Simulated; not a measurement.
# 128-atom supercell of rocksalt CaO

Aim: the perfect cell at several levels of theory (PBEsol, HSE06 and r²SCAN), as the reference that defects and stacks are counted from.

Program: an electronic-structure code, PAW, plane waves. These are calculated values, not measurements.

## Step 1: Starting point

128 atoms (64 O, 64 Ca); a = 13.485 Å, b = 13.485 Å, c = 13.485 Å, α = 60.00°, β = 60.00°, γ = 60.00°.

The runs, in order: (2) PBEsol single point at the Γ point alone, on 1 × data-centre GPU with 8 threads; (3) HSE06 single point at the Γ point alone, on 1 × data-centre GPU with 8 threads; (4) r²SCAN single point at the Γ point alone, on 1 × data-centre GPU with 8 threads.

## Step 2: Single point with PBEsol

File in.yaml:

```yaml
crystal:
  lattice:
    - [0.000000, 9.535200, 9.535200]
    - [9.535200, 0.000000, 9.535200]
    - [9.535200, 9.535200, 0.000000]
  atoms:
    - { symbol: O, position: [0.375000, 0.125000, 0.125000] }
    - { symbol: O, position: [0.875000, 0.125000, 0.125000] }
    - { symbol: O, position: [0.125000, 0.375000, 0.375000] }
    - { symbol: O, position: [0.375000, 0.625000, 0.125000] }
    - { symbol: O, position: [0.375000, 0.125000, 0.625000] }
    - { symbol: O, position: [0.625000, 0.375000, 0.375000] }
    - { symbol: O, position: [0.875000, 0.625000, 0.125000] }
    - { symbol: O, position: [0.875000, 0.125000, 0.625000] }
    - { symbol: O, position: [0.125000, 0.875000, 0.375000] }
    - { symbol: O, position: [0.125000, 0.375000, 0.875000] }
    - { symbol: O, position: [0.375000, 0.625000, 0.625000] }
    - { symbol: O, position: [0.625000, 0.875000, 0.375000] }
    - { symbol: O, position: [0.625000, 0.375000, 0.875000] }
    - { symbol: O, position: [0.875000, 0.625000, 0.625000] }
    - { symbol: O, position: [0.125000, 0.875000, 0.875000] }
    - { symbol: O, position: [0.625000, 0.875000, 0.875000] }
    - { symbol: O, position: [0.125000, 0.375000, 0.125000] }
    - { symbol: O, position: [0.375000, 0.125000, 0.375000] }
    - { symbol: O, position: [0.625000, 0.375000, 0.125000] }
    - { symbol: O, position: [0.875000, 0.125000, 0.375000] }
    - { symbol: O, position: [0.125000, 0.875000, 0.125000] }
    - { symbol: O, position: [0.125000, 0.375000, 0.625000] }
    - { symbol: O, position: [0.375000, 0.625000, 0.375000] }
    - { symbol: O, position: [0.625000, 0.875000, 0.125000] }
    - { symbol: O, position: [0.375000, 0.125000, 0.875000] }
    - { symbol: O, position: [0.625000, 0.375000, 0.625000] }
    - { symbol: O, position: [0.875000, 0.625000, 0.375000] }
    - { symbol: O, position: [0.875000, 0.125000, 0.875000] }
    - { symbol: O, position: [0.125000, 0.875000, 0.625000] }
    - { symbol: O, position: [0.375000, 0.625000, 0.875000] }
    - { symbol: O, position: [0.625000, 0.875000, 0.625000] }
    - { symbol: O, position: [0.875000, 0.625000, 0.875000] }
    - { symbol: O, position: [0.125000, 0.125000, 0.375000] }
    - { symbol: O, position: [0.375000, 0.375000, 0.125000] }
    - { symbol: O, position: [0.625000, 0.125000, 0.375000] }
    - { symbol: O, position: [0.875000, 0.375000, 0.125000] }
    - { symbol: O, position: [0.125000, 0.625000, 0.375000] }
    - { symbol: O, position: [0.375000, 0.875000, 0.125000] }
    - { symbol: O, position: [0.125000, 0.125000, 0.875000] }
    - { symbol: O, position: [0.375000, 0.375000, 0.625000] }
    - { symbol: O, position: [0.625000, 0.625000, 0.375000] }
    - { symbol: O, position: [0.875000, 0.875000, 0.125000] }
    - { symbol: O, position: [0.625000, 0.125000, 0.875000] }
    - { symbol: O, position: [0.875000, 0.375000, 0.625000] }
    - { symbol: O, position: [0.125000, 0.625000, 0.875000] }
    - { symbol: O, position: [0.375000, 0.875000, 0.625000] }
    - { symbol: O, position: [0.625000, 0.625000, 0.875000] }
    - { symbol: O, position: [0.875000, 0.875000, 0.625000] }
    - { symbol: O, position: [0.125000, 0.125000, 0.125000] }
    - { symbol: O, position: [0.625000, 0.125000, 0.125000] }
    - { symbol: O, position: [0.125000, 0.625000, 0.125000] }
    - { symbol: O, position: [0.125000, 0.125000, 0.625000] }
    - { symbol: O, position: [0.375000, 0.375000, 0.375000] }
    - { symbol: O, position: [0.625000, 0.625000, 0.125000] }
    - { symbol: O, position: [0.625000, 0.125000, 0.625000] }
    - { symbol: O, position: [0.875000, 0.375000, 0.375000] }
    - { symbol: O, position: [0.125000, 0.625000, 0.625000] }
    - { symbol: O, position: [0.375000, 0.875000, 0.375000] }
    - { symbol: O, position: [0.375000, 0.375000, 0.875000] }
    - { symbol: O, position: [0.625000, 0.625000, 0.625000] }
    - { symbol: O, position: [0.875000, 0.875000, 0.375000] }
    - { symbol: O, position: [0.875000, 0.375000, 0.875000] }
    - { symbol: O, position: [0.375000, 0.875000, 0.875000] }
    - { symbol: O, position: [0.875000, 0.875000, 0.875000] }
    - { symbol: Ca, position: [0.000000, 0.000000, 0.000000] }
    - { symbol: Ca, position: [0.500000, 0.000000, 0.000000] }
    - { symbol: Ca, position: [0.000000, 0.500000, 0.000000] }
    - { symbol: Ca, position: [0.000000, 0.000000, 0.500000] }
    - { symbol: Ca, position: [0.250000, 0.250000, 0.250000] }
    - { symbol: Ca, position: [0.500000, 0.500000, 0.000000] }
    - { symbol: Ca, position: [0.500000, 0.000000, 0.500000] }
    - { symbol: Ca, position: [0.750000, 0.250000, 0.250000] }
    - { symbol: Ca, position: [0.000000, 0.500000, 0.500000] }
    - { symbol: Ca, position: [0.250000, 0.750000, 0.250000] }
    - { symbol: Ca, position: [0.250000, 0.250000, 0.750000] }
    - { symbol: Ca, position: [0.500000, 0.500000, 0.500000] }
    - { symbol: Ca, position: [0.750000, 0.750000, 0.250000] }
    - { symbol: Ca, position: [0.750000, 0.250000, 0.750000] }
    - { symbol: Ca, position: [0.250000, 0.750000, 0.750000] }
    - { symbol: Ca, position: [0.750000, 0.750000, 0.750000] }
    - { symbol: Ca, position: [0.000000, 0.000000, 0.250000] }
    - { symbol: Ca, position: [0.250000, 0.250000, 0.000000] }
    - { symbol: Ca, position: [0.500000, 0.000000, 0.250000] }
    - { symbol: Ca, position: [0.750000, 0.250000, 0.000000] }
    - { symbol: Ca, position: [0.000000, 0.500000, 0.250000] }
    - { symbol: Ca, position: [0.250000, 0.750000, 0.000000] }
    - { symbol: Ca, position: [0.000000, 0.000000, 0.750000] }
    - { symbol: Ca, position: [0.250000, 0.250000, 0.500000] }
    - { symbol: Ca, position: [0.500000, 0.500000, 0.250000] }
    - { symbol: Ca, position: [0.750000, 0.750000, 0.000000] }
    - { symbol: Ca, position: [0.500000, 0.000000, 0.750000] }
    - { symbol: Ca, position: [0.750000, 0.250000, 0.500000] }
    - { symbol: Ca, position: [0.000000, 0.500000, 0.750000] }
    - { symbol: Ca, position: [0.250000, 0.750000, 0.500000] }
    - { symbol: Ca, position: [0.500000, 0.500000, 0.750000] }
    - { symbol: Ca, position: [0.750000, 0.750000, 0.500000] }
    - { symbol: Ca, position: [0.000000, 0.250000, 0.000000] }
    - { symbol: Ca, position: [0.250000, 0.000000, 0.250000] }
    - { symbol: Ca, position: [0.500000, 0.250000, 0.000000] }
    - { symbol: Ca, position: [0.750000, 0.000000, 0.250000] }
    - { symbol: Ca, position: [0.000000, 0.750000, 0.000000] }
    - { symbol: Ca, position: [0.000000, 0.250000, 0.500000] }
    - { symbol: Ca, position: [0.250000, 0.500000, 0.250000] }
    - { symbol: Ca, position: [0.500000, 0.750000, 0.000000] }
    - { symbol: Ca, position: [0.250000, 0.000000, 0.750000] }
    - { symbol: Ca, position: [0.500000, 0.250000, 0.500000] }
    - { symbol: Ca, position: [0.750000, 0.500000, 0.250000] }
    - { symbol: Ca, position: [0.750000, 0.000000, 0.750000] }
    - { symbol: Ca, position: [0.000000, 0.750000, 0.500000] }
    - { symbol: Ca, position: [0.250000, 0.500000, 0.750000] }
    - { symbol: Ca, position: [0.500000, 0.750000, 0.500000] }
    - { symbol: Ca, position: [0.750000, 0.500000, 0.750000] }
    - { symbol: Ca, position: [0.250000, 0.000000, 0.000000] }
    - { symbol: Ca, position: [0.750000, 0.000000, 0.000000] }
    - { symbol: Ca, position: [0.000000, 0.250000, 0.250000] }
    - { symbol: Ca, position: [0.250000, 0.500000, 0.000000] }
    - { symbol: Ca, position: [0.250000, 0.000000, 0.500000] }
    - { symbol: Ca, position: [0.500000, 0.250000, 0.250000] }
    - { symbol: Ca, position: [0.750000, 0.500000, 0.000000] }
    - { symbol: Ca, position: [0.750000, 0.000000, 0.500000] }
    - { symbol: Ca, position: [0.000000, 0.750000, 0.250000] }
    - { symbol: Ca, position: [0.000000, 0.250000, 0.750000] }
    - { symbol: Ca, position: [0.250000, 0.500000, 0.500000] }
    - { symbol: Ca, position: [0.500000, 0.750000, 0.250000] }
    - { symbol: Ca, position: [0.500000, 0.250000, 0.750000] }
    - { symbol: Ca, position: [0.750000, 0.500000, 0.500000] }
    - { symbol: Ca, position: [0.000000, 0.750000, 0.750000] }
    - { symbol: Ca, position: [0.500000, 0.750000, 0.750000] }
kpoints:
  mp_grid: { grid: [1, 1, 1] }
hamiltonian:
  xc: pbesol
scf:
  occupations: { method: fermi_dirac, width: 0.01 }
output:
  forces: true
  eigenvalues: true
  stress: true
  populations: true
  eigenstates: { kpoints: [[0, 0, 0]], e_range: [-6.0, 6.0], localisation: true }
```

From the report of the run (the log itself wasn't saved):

| item | value |
| --- | --- |
| plane waves | 33823 |
| k points | 1 |
| bands | 640 |
| electrons | 1024 |
| SCF iterations | 7 |
| free energy (eV) | -150918.4000 |
| E at zero smearing (eV) | -150918.4000 |
| Fermi energy (eV) | 9.585 |
| largest force (eV/Å) | 0.000 on atom 1 |
| pressure (GPa) | 0.00 |

It took 5.2 s on 1 × data-centre GPU with 8 threads, shared host; peak host memory 2.6 GiB.

At the Γ point alone the filled levels end at 7.817 eV and the empty ones begin at 11.354 eV, a spacing of 3.54 eV.

The states next to the gap (eigenstates.tsv), from the top filled level:

| level (eV) | spin | filling | atoms sharing it | main element | its share | largest atom |
| --- | --- | --- | --- | --- | --- | --- |
| -0.30 | both | 2.00 | 50.3 | O | 0.92 | – |
| -0.30 | both | 2.00 | 52.2 | O | 0.92 | – |
| 0.00 | both | 2.00 | 69.8 | O | 0.96 | – |
| 0.00 | both | 2.00 | 69.8 | O | 0.96 | – |
| 0.00 | both | 2.00 | 69.8 | O | 0.96 | – |
| 3.54 | both | 0.00 | 110.7 | Ca | 0.70 | – |
| 3.54 | both | 0.00 | 110.7 | Ca | 0.70 | – |
| 3.54 | both | 0.00 | 110.7 | Ca | 0.70 | – |

## Step 3: Single point with HSE06

in.yaml, as its differences from that of step 2:

```diff
@@ -137,3 +137,3 @@
 hamiltonian:
-  xc: pbesol
+  xc: hse06
 scf:
@@ -143,3 +143,2 @@
   eigenvalues: true
-  stress: true
   populations: true
```

Only the run's report was kept, not its log:

| item | value |
| --- | --- |
| plane waves | 33823 |
| k points | 1 |
| bands | 640 |
| electrons | 1024 |
| SCF iterations | 13 |
| outer exchange loops | 2 |
| free energy (eV) | -152851.2305 |
| E at zero smearing (eV) | -152851.2305 |
| Fermi energy (eV) | 9.551 |
| largest force (eV/Å) | 0.000 on atom 1 |

Wall time 89 s (1 × data-centre GPU with 8 threads, shared host); peak host memory 6.8 GiB.

Top filled level 6.896 eV, lowest empty level 12.206 eV: 5.31 eV apart at the Γ point alone.

The states next to the gap (eigenstates.tsv), from the top filled level:

| level (eV) | spin | filling | atoms sharing it | main element | its share | largest atom |
| --- | --- | --- | --- | --- | --- | --- |
| -0.32 | both | 2.00 | 64.0 | O | 0.93 | – |
| -0.32 | both | 2.00 | 67.6 | O | 0.93 | – |
| 0.00 | both | 2.00 | 70.0 | O | 0.96 | – |
| 0.00 | both | 2.00 | 70.0 | O | 0.96 | – |
| 0.00 | both | 2.00 | 70.0 | O | 0.96 | – |
| 5.31 | both | 0.00 | 112.3 | Ca | 0.69 | – |
| 5.31 | both | 0.00 | 112.3 | Ca | 0.69 | – |
| 5.31 | both | 0.00 | 112.3 | Ca | 0.69 | – |

## Step 4: Single point with r²SCAN

in.yaml, as its differences from that of step 3:

```diff
@@ -137,3 +137,3 @@
 hamiltonian:
-  xc: hse06
+  xc: r2scan
 scf:
```

Only the run's report was kept, not its log:

| item | value |
| --- | --- |
| plane waves | 44039 |
| k points | 1 |
| bands | 640 |
| electrons | 1024 |
| SCF iterations | 8 |
| free energy (eV) | -153221.6273 |
| E at zero smearing (eV) | -153221.6273 |
| Fermi energy (eV) | 9.721 |
| largest force (eV/Å) | 0.000 on atom 1 |

Wall time 7.9 s (1 × data-centre GPU with 8 threads, shared host); peak host memory 5 GiB.

Top filled level 7.627 eV, lowest empty level 11.815 eV: 4.19 eV apart at the Γ point alone.

Frontier states and how far they spread:

| level (eV) | spin | filling | atoms sharing it | main element | its share | largest atom |
| --- | --- | --- | --- | --- | --- | --- |
| -0.30 | both | 2.00 | 53.5 | O | 0.93 | – |
| -0.30 | both | 2.00 | 55.5 | O | 0.93 | – |
| 0.00 | both | 2.00 | 69.8 | O | 0.96 | – |
| 0.00 | both | 2.00 | 69.8 | O | 0.96 | – |
| 0.00 | both | 2.00 | 69.8 | O | 0.96 | – |
| 4.19 | both | 0.00 | 109.9 | Ca | 0.70 | – |
| 4.19 | both | 0.00 | 109.9 | Ca | 0.70 | – |
| 4.19 | both | 0.00 | 109.9 | Ca | 0.70 | – |

## Step 5: Summary of results

| level | time | top filled to lowest empty (eV) | energy (eV/atom) | pressure (GPa) |
| --- | --- | --- | --- | --- |
| PBEsol | 5.2 s (GPU) | 3.54 | -1179.0500 | 0.00 |
| HSE06 | 89 s (GPU) | 5.31 | -1194.1502 | - |
| r²SCAN | 7.9 s (GPU) | 4.19 | -1197.0440 | - |

**In words.** At the same k points, PBEsol gives a spacing 1.77 eV smaller and r²SCAN gives a spacing 1.12 eV smaller than the 5.31 eV of HSE06. The price of HSE06 is about 17 times the time of PBEsol here. With one k point the spacing samples only the states that fold onto it, so it can exceed the gap over the zone.
